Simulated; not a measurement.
# Cd3Fe: one candidate structure, part 2 of 2

Where does Cd3Fe go from the start given, BiF3 (D0_3) type (Fm-3m, No. 225)?

DFT PBE, scalar-relativistic, plane waves, PAW. The steps go on from the part before.

## (4) The relaxation (candidate A)

input.yaml

```yaml
crystal:
  lattice:
    - [0.0, 3.3506319672, 3.3506319672]
    - [3.3506319672, 0.0, 3.3506319672]
    - [3.3506319672, 3.3506319672, 0.0]
  atoms:
    - { symbol: Cd, position: [0.5, 0.5, 0.5] }
    - { symbol: Cd, position: [0.25, 0.25, 0.25] }
    - { symbol: Cd, position: [0.75, 0.75, 0.75] }
    - { symbol: Fe, position: [0.0, 0.0, 0.0], spin: 2.9 }
basis:
  ecutwfc: 420
kpoints:
  mp_grid: { grid: [12, 12, 12] }
hamiltonian:
  xc: pbe
scf:
  occupations: { method: gaussian, width: 0.1 }
output:
  forces: true
  stress: true
  eigenvalues: true
  populations: true
magnetization:
  spin_polarized: true
relax:
  adjacent_minimum: "off"
  f_tol: 0.01
  max_steps: 80
  cell: { stress_tol: 0.05 }
```

On the command line:

```console
$ dft run input.yaml --threads 1 --pin off --max-ram 2560MiB --backend cpu --events-out ev --progress --plain --runs-dir out
```

Log:

```text
Warning: RAYON_NUM_THREADS=1 ignored (pool sized by the plan → 1); use --threads N
Engine: dft, aarch64-unknown-linux-gnu
Pseudopotentials: kind: paw
Pseudopotential: Cd, paw, valence charge 20, recommended cutoff 420 eV (normal), Cd.paw
Pseudopotential: Fe, paw, valence charge 16, recommended cutoff 420 eV (normal), Fe.paw
Functional definition: PBE
  parameter kappa = 0.804
  parameter beta = 0.06672455060314922
  exchange = pbe_x(kappa = kappa, mu = beta*pi^2/3)
  correlation = pbe_c(beta = beta)
Crystal: 4 atoms, lattice volume = 75.233 Å³
Basis set: ecut = 420 eV, 1459 PW (Γ), exchange–correlation on 64×64×64 points (8 copies of the dense FFT grid, shifted against one another)
Bands: 48, of which v1, the nominal top of the filled ones, is band 38 counted from 1 (37 counted from 0)
Symmetry: 48 space group operations
Space group: Fm-3m (ITA 225), of the structure as read, at distance tolerance 4.2e-5 Å
Magnetic group: BNS 225.116 (UNI 1618), of the structure as read, at distance tolerance 4.2e-5 Å
k-points: 72 of 1728
Non-local potential: Cd, projectors of the file, l = 0: 3, l = 1: 2, l = 2: 2, l = 3: 1
Non-local potential: Fe, projectors of the file, l = 0: 3, l = 1: 2, l = 2: 3, l = 3: 1
PAW form: soft (Blöchl's): semilocal exchange-correlation on the pseudo side does not see the compensation charge
PAW one-centre angular grid: Cd, 590 points (default); XC on 64 Gauss nodes
PAW one-centre angular grid: Fe, 590 points (default); XC on 64 Gauss nodes
Initial density: superposition of atomic densities (chi_scale 0.1, normalization cell)
Starting moments: Σ|m| = 2.9 μB on 1 of 4 sites
Initial wavefunctions: pseudopotential atomic-orbital guess
Functional: x = pbe(κ = 0.804, μ = 0.2195149727645171), c = pbe(β = 0.06672455060314922)
SCF iter   1: F=—  HF=-29241.991906 eV  |F-HF|=—  |Δ(HF+E_count)|=         —  Δρ=2.84e-2 (↑2.84e-2 ↓2.61e-2)  dr2=3.35e0  dr2_m=3.85e-2  M=2.667 μB ∫|m|=2.993 μB  β_m=0.30  ethr=3.10e-3  ⟨swp⟩=6.1  Hψ=22807  notcnv=0  defer=38
Mixer restart at iter 1: flushing history
preconditioner: auto → Kerker (q_TF=auto, 2.733 Å⁻¹)  [metal: Δε(μ)=0.003 eV  Ē_g=11.433 eV  σ=0.100 eV  W_gap=0.01  n_scr=26 (ndim 8)  ℏωp=28.4 eV  f_vac=0.000  D(μ)=7.35/eV (n_scr^D=112)]
spin=Collinear: Kerker preconditioning applied to the charge; magnetization (m = ρ↑ − ρ↓) channel mixes plain (no charge-response kernel on spin).
SCF iter   2: F=—  HF=-29242.401556 eV  |F-HF|=—  |Δ(HF+E_count)|=   4.10e-1  Δρ=1.89e-2 (↑1.56e-2 ↓1.89e-2)  dr2=1.61e0  dr2_m=2.37e-2  M=2.641 μB ∫|m|=2.983 μB  β_m=0.52  ethr=3.10e-3  ⟨swp⟩=2.0  Hψ=9389  notcnv=0  defer=426
SCF iter   3: F=—  HF=-29242.612245 eV  |F-HF|=—  |Δ(HF+E_count)|=   2.11e-1  Δρ=1.35e-2 (↑6.89e-3 ↓1.35e-2)  dr2=5.48e-1  dr2_m=1.71e-2  M=2.533 μB ∫|m|=2.912 μB  β_m=0.62  ethr=2.12e-3  ⟨swp⟩=2.2  Hψ=9021  notcnv=0  defer=434
SCF iter   4: F=—  HF=-29242.486171 eV  |F-HF|=—  |Δ(HF+E_count)|=   1.26e-1  Δρ=9.60e-3 (↑9.60e-3 ↓4.26e-3)  dr2=7.00e-2  dr2_m=6.81e-3  M=2.484 μB ∫|m|=2.874 μB  β_m=0.67  ethr=7.21e-4  ⟨swp⟩=2.9  Hψ=10181  notcnv=0  defer=436
SCF iter   5: F=—  HF=-29242.532803 eV  |F-HF|=—  |Δ(HF+E_count)|=         —  Δρ=6.53e-3 (↑2.90e-3 ↓6.53e-3)  dr2=5.11e-2  dr2_m=2.89e-3  M=2.540 μB ∫|m|=2.924 μB  β_m=0.67  ethr=9.21e-5  ⟨swp⟩=2.0  Hψ=12629  notcnv=0  defer=462
Mixer restart at iter 5: flushing history
SCF iter   6: F=—  HF=-29242.560434 eV  |F-HF|=—  |Δ(HF+E_count)|=   2.76e-2  Δρ=3.42e-3 (↑3.42e-3 ↓1.58e-3)  dr2=2.04e-3  dr2_m=3.33e-3  M=2.557 μB ∫|m|=2.941 μB  β_m=0.66  ethr=6.73e-5  ⟨swp⟩=2.0  Hψ=12923  notcnv=0  defer=462
SCF iter   7: F=—  HF=-29242.556486 eV  |F-HF|=—  |Δ(HF+E_count)|=   3.95e-3  Δρ=3.35e-3 (↑5.20e-4 ↓3.35e-3)  dr2=1.22e-2  dr2_m=1.58e-3  M=2.577 μB ∫|m|=2.962 μB  β_m=0.60  ethr=2.69e-6  ⟨swp⟩=2.0  Hψ=13799  notcnv=0  defer=464
SCF iter   8: F=—  HF=-29242.555113 eV  |F-HF|=—  |Δ(HF+E_count)|=   1.37e-3  Δρ=1.60e-3 (↑1.13e-3 ↓1.60e-3)  dr2=2.99e-3  dr2_m=7.76e-5  M=2.583 μB ∫|m|=2.970 μB  β_m=0.69  ethr=2.69e-6  ⟨swp⟩=2.3  Hψ=13000  notcnv=0  defer=460
SCF iter   9: F=—  HF=-29242.556513 eV  |F-HF|=—  |Δ(HF+E_count)|=   1.40e-3  Δρ=6.09e-4 (↑4.38e-4 ↓6.09e-4)  dr2=4.14e-4  dr2_m=1.10e-5  M=2.576 μB ∫|m|=2.962 μB  β_m=0.85  ethr=2.69e-6  ⟨swp⟩=2.0  Hψ=11284  notcnv=0  defer=460
SCF iter  10: F=—  HF=-29242.556774 eV  |F-HF|=—  |Δ(HF+E_count)|=   2.61e-4  Δρ=6.96e-5 (↑6.96e-5 ↓4.36e-5)  dr2=6.83e-6  dr2_m=4.70e-7  M=2.572 μB ∫|m|=2.958 μB  β_m=0.86  ethr=5.45e-7  ⟨swp⟩=2.0  Hψ=11978  notcnv=0  defer=461
SCF iter  11: F=—  HF=-29242.556779 eV  |F-HF|=—  |Δ(HF+E_count)|=   4.51e-6  Δρ=1.93e-5 (↑1.20e-5 ↓1.93e-5)  dr2=4.13e-7  dr2_m=2.62e-8  M=2.571 μB ∫|m|=2.957 μB  β_m=0.93  ethr=8.99e-9  ⟨swp⟩=2.0  Hψ=12039  notcnv=0  defer=461
SCF iter  12: F=—  HF=-29242.556779 eV  |F-HF|=—  |Δ(HF+E_count)|=   2.60e-7  Δρ=1.20e-5 (↑2.63e-6 ↓1.20e-5)  dr2=1.26e-7  dr2_m=1.90e-8  M=2.571 μB ∫|m|=2.957 μB  β_m=0.97  ethr=5.44e-10  ⟨swp⟩=2.0  Hψ=11482  notcnv=0  defer=461
SCF iter  13: F=—  HF=-29242.556779 eV  |F-HF|=—  |Δ(HF+E_count)|=   2.90e-8  Δρ=3.10e-6 (↑1.80e-6 ↓3.10e-6)  dr2=1.87e-8  dr2_m=3.54e-10  M=2.571 μB ∫|m|=2.957 μB  β_m=0.98  ethr=1.66e-10  ⟨swp⟩=1.9  Hψ=7482  notcnv=0  defer=461
SCF iter  14: F=-29242.556779 eV  HF=-29242.556779 eV  |F-HF|=3.35e-10  |Δ(HF+E_count)|=   1.71e-9  Δρ=3.48e-7 (↑3.48e-7 ↓2.94e-7)  dr2=3.31e-10  dr2_m=1.88e-12  M=2.571 μB ∫|m|=2.957 μB  ethr=2.46e-11  ⟨swp⟩=7.7  Hψ=26900  notcnv=0
SCF 1 converged in 14 iterations: F = -29242.556779 eV  dr2 = 3.31e-10
relax step   1: F+E_penalty+E_count = -29242.55677897 eV  Δ(F+E_penalty+E_count) = +0.000e0 eV  max|allowed force component| = 1.735e-18 eV/Å  Δτ_max = 0.0000 Å  P = +0.715 GPa  Ω = 75.233 Å³  (14 SCF iters, dr2 threshold 1.00e-7 eV, accepted)
[... 17 lines left out ...]
relax step   2: F+E_penalty+E_count = -29242.55713425 eV  Δ(F+E_penalty+E_count) = -3.553e-4 eV  max|allowed force component| = 1.807e-17 eV/Å  Δτ_max = 0.0000 Å  P = -0.462 GPa  Ω = 76.491 Å³  energy of the carried Pulay correction = -5.586e-4 eV  (9 SCF iters, dr2 threshold 4.00e-7 eV, accepted)
[... 15 lines left out ...]
relax step   3: F+E_penalty+E_count = -29242.55809354 eV  Δ(F+E_penalty+E_count) = -9.593e-4 eV  max|allowed force component| = 1.272e-17 eV/Å  Δτ_max = 0.0000 Å  P = -0.010 GPa  Ω = 75.992 Å³  energy of the carried Pulay correction = -3.382e-4 eV  (9 SCF iters, dr2 threshold 4.00e-7 eV, accepted)
[... 14 lines left out ...]
relax step   4: F+E_penalty+E_count = -29242.55842337 eV  Δ(F+E_penalty+E_count) = -3.298e-4 eV  max|allowed force component| = 1.156e-17 eV/Å  Δτ_max = 0.0000 Å  P = -0.012 GPa  Ω = 75.992 Å³  stress off target by 1.18e-2 GPa  SCF on the basis re-selected at this cell (its energy is not comparable with the rows above)  (9 SCF iters)
basis re-selected at this cell: Δ(F+E_penalty+E_count) = -3.298e-4 eV, ΔP = -0.002 GPa vs the last step (what re-selecting the basis moved, of the pressure what is left beyond the Pulay correction that the steps carried, after the strain that the cell walked since its last selection, with what the two solves' SCF thresholds leave and, on support functions, any second-order correction that the steps lacked; it is no measure of the basis error at this ecutwfc). This SCF's stress stands 1.18e-2 GPa from its target on what of the cell is left free (relax.cell.stress_tol is 5.00e-2 GPa) and its largest allowed force component is 1.16e-17 eV/Å (relax.f_tol is 1.00e-2 eV/Å): within both
SCF converged after 9 iterations
Magnetization: 2.5856 μB (39.2928 up, 36.7072 down)
Absolute magnetization: 2.9843 μB (∫|ρ↑−ρ↓|, with the PAW one-centre terms)
Spin contamination: 0.1703 ħ² per cell (⟨S²⟩ above its minimum at these occupations)
Per-site moments (μB) at R_I (Å): [(-0.015065724008859692, 1.200976798701747), (-0.03691234411584361, 1.2009767987017477), (-0.03691234411584359, 1.200976798701747), (2.6973188184094146, 1.2009767987017472)]
Free energy (F): -29242.558423 eV
Harris-Foulkes:  -29242.558423 eV  (|F-HF|=7.28e-12)
Internal energy: -29242.535012 eV  (E = F + TS)
E sigma→0 (E₀):  -29242.546718 eV
Entropy (-TS):   -0.023412 eV (-5.853 meV/atom)
Fermi energy:    15.374956 eV
--- Per-component energies (eV) ---
  E_band       = -1403.877107
  E_kinetic    = 1860.591261
  E_local      = -10869.734795  (includes V_loc(G=0)·N_el)
  E_nonlocal   = 323.171954
  E_hartree    = 5008.577275
  E_xc         = -647.391846
  E_vxc        = -815.841481  (∫ρ·V_xc dr)
  E_paw        = -13616.062908  (= ΣΔE_a)
  E_vpaw       = -1919.219635  (= ΣTr[D̂ρ^β])
  E_aug_tail   = 0.000982  (compensation charges beyond the density's cutoff)
  E_ewald      = -11301.686935
  E_smearing   = -0.023412  (= −TS)
  E_closure    = 0.000000  (closes the sum)
  Σ components = -29242.558423   (vs F -29242.558423, Δ=0.00e0)
--- Forces (eV/Å), atoms counted from 1 ---
  atom   1  Cd     0.00000000    -0.00000000    -0.00000000
  atom   2  Cd     0.00000000     0.00000000     0.00000000
  atom   3  Cd    -0.00000000    -0.00000000    -0.00000000
  atom   4  Fe    -0.00000000    -0.00000000    -0.00000000
  max |Σ_I F_I| component: 5.78e-18 eV/Å
--- Stress (GPa, compression-positive) ---
       -0.011844       0.000000       0.000000
        0.000000      -0.011844       0.000000
        0.000000       0.000000      -0.011844
  P = ⅓ Tr σ = -0.0118 GPa (-0.118 kbar)
--- Band table (eV; the first three rows and the last of 144) ---
  k-point 0 ↑: bands = ["-87.8173", "-87.5970", "-87.5963", "-72.9163", "-48.8680", "-48.8680", "-48.8680", "-48.6461", "-48.6461", "-48.6461", "-48.6386", "-48.6386", "-48.6386", "-38.9977", "-38.9977", "-38.9977", "5.6275", "5.6275", "5.9260", "5.9260", "5.9260", "6.1214", "6.1214", "6.1214", "6.3459", "6.8059", "6.8059", "6.9397", "6.9397", "6.9397", "6.9910", "6.9910", "12.9027", "12.9027", "12.9409", "12.9409", "12.9409", "17.5824", "18.2203", "18.5187", "18.5187", "18.5187", "18.7804", "18.7804", "18.7804", "19.7571", "19.7571", "19.7571"]
[... 3 lines left out ...]
--- Relaxed structure (3 steps of the walk, 3 accepted, 1 SCFs on fresh bases) ---
  F+E_penalty+E_count = -29242.55842337 eV   max|allowed force component| = 1.156e-17 eV/Å   (the final SCF, on the basis selected at the relaxed cell)
  cell:  # Å, volume = 75.9924 Å³
    - [-7.643058049343386e-35, 3.3618631661621765, 3.3618631661621765]
    - [3.3618631661621765, 8.279979553455334e-35, 3.3618631661621765]
    - [3.3618631661621765, 3.3618631661621765, 1.082766556990313e-34]
  atoms:
    - { symbol: Cd, position: [0.5, 0.5, 0.5] }
    - { symbol: Cd, position: [0.25, 0.25, 0.25] }
    - { symbol: Cd, position: [0.7499999999999999, 0.7499999999999999, 0.7499999999999999] }
    - { symbol: Fe, position: [-6.496392602562218e-35, 4.990172543500412e-35, 4.185607791454977e-35] }
--- Löwdin populations: 4 sites ---
  site symbol       q [e]    m [muB]
     0     Cd     19.3425     0.0119
     1     Cd     19.3272    -0.0128
     2     Cd     19.3272    -0.0128
     3     Fe     16.1280     2.7184
  spilling = 0.024671 (of n_electrons = 76.000000)
```

Wall time 2.7 min (1 thread of Arm Neoverse V1, shared host); peak memory 0.62 GiB.

Step by step:

```csv
step,energy from step 1 (eV/cell),largest force component (eV/Å),pressure (GPa),volume (Å³)
1,0.0000,0.0000,0.71,75.23
2,-0.0004,0.0000,-0.46,76.49
3,-0.0013,0.0000,-0.01,75.99
4,-0.0016,0.0000,-0.01,75.99
```

Step 1 is the start. Step 4 repeats the geometry before it on a plane-wave basis chosen anew for that cell, so its energy need not be comparable with the rows above.

Lengths and angles in the start's conventional setting:

|  | before | after | change |
| --- | --- | --- | --- |
| a (Å) | 6.701 | 6.724 | +0.3 % |
| b (Å) | 6.701 | 6.724 | +0.3 % |
| c (Å) | 6.701 | 6.724 | +0.3 % |
| volume (Å³/atom) | 18.81 | 19.00 | +1.0 % |
| shortest distance (Å) | 2.902 | 2.911 | +0.3 % |
| space group (0.01 Å) | Fm-3m | Fm-3m | same |

The run keeps the 48 symmetry operations of the start, so it could not have lowered the symmetry.

Site by site:

```tsv
atom	moment in the atom's sphere (μB)	Löwdin electrons
Cd1	-0.02	19.34
Cd2	-0.04	19.33
Cd3	-0.04	19.33
Fe4	2.70	16.13
```

The Löwdin counts miss 1.88 of the 76 electrons, which the atomic orbitals do not span, so they are no charges.

## (5) Results

The summary covers parts 1 to 2.

Formation energies count from the elements, computed with the same settings in runs not shown here.

Rows marked E are candidates relaxed earlier by the same steps.

```
candidate                               start  space group at the end  atoms  volume (Å³/atom)  energy above the lowest (meV/atom)  gap on the mesh (eV)  formation energy (eV/atom)  largest moment (μB)
       E1  Cu3Au (L1_2) type (Pm-3m, No. 221)                   Pm-3m      4             18.71                                 0.0                  0.00                      +0.242                 2.68
        A   BiF3 (D0_3) type (Fm-3m, No. 225)                   Fm-3m      4             19.00                                82.1                  0.00                      +0.324                 2.70
```

**Reading.** The lowest is E1, in Pm-3m; A follows 82 meV/atom higher. Other structures, not tried here, may lie lower. The lowest formation energy here, +0.24 eV/atom, is positive, so the elements lie lower than the structures tried; another structure of the compound can lie lower.
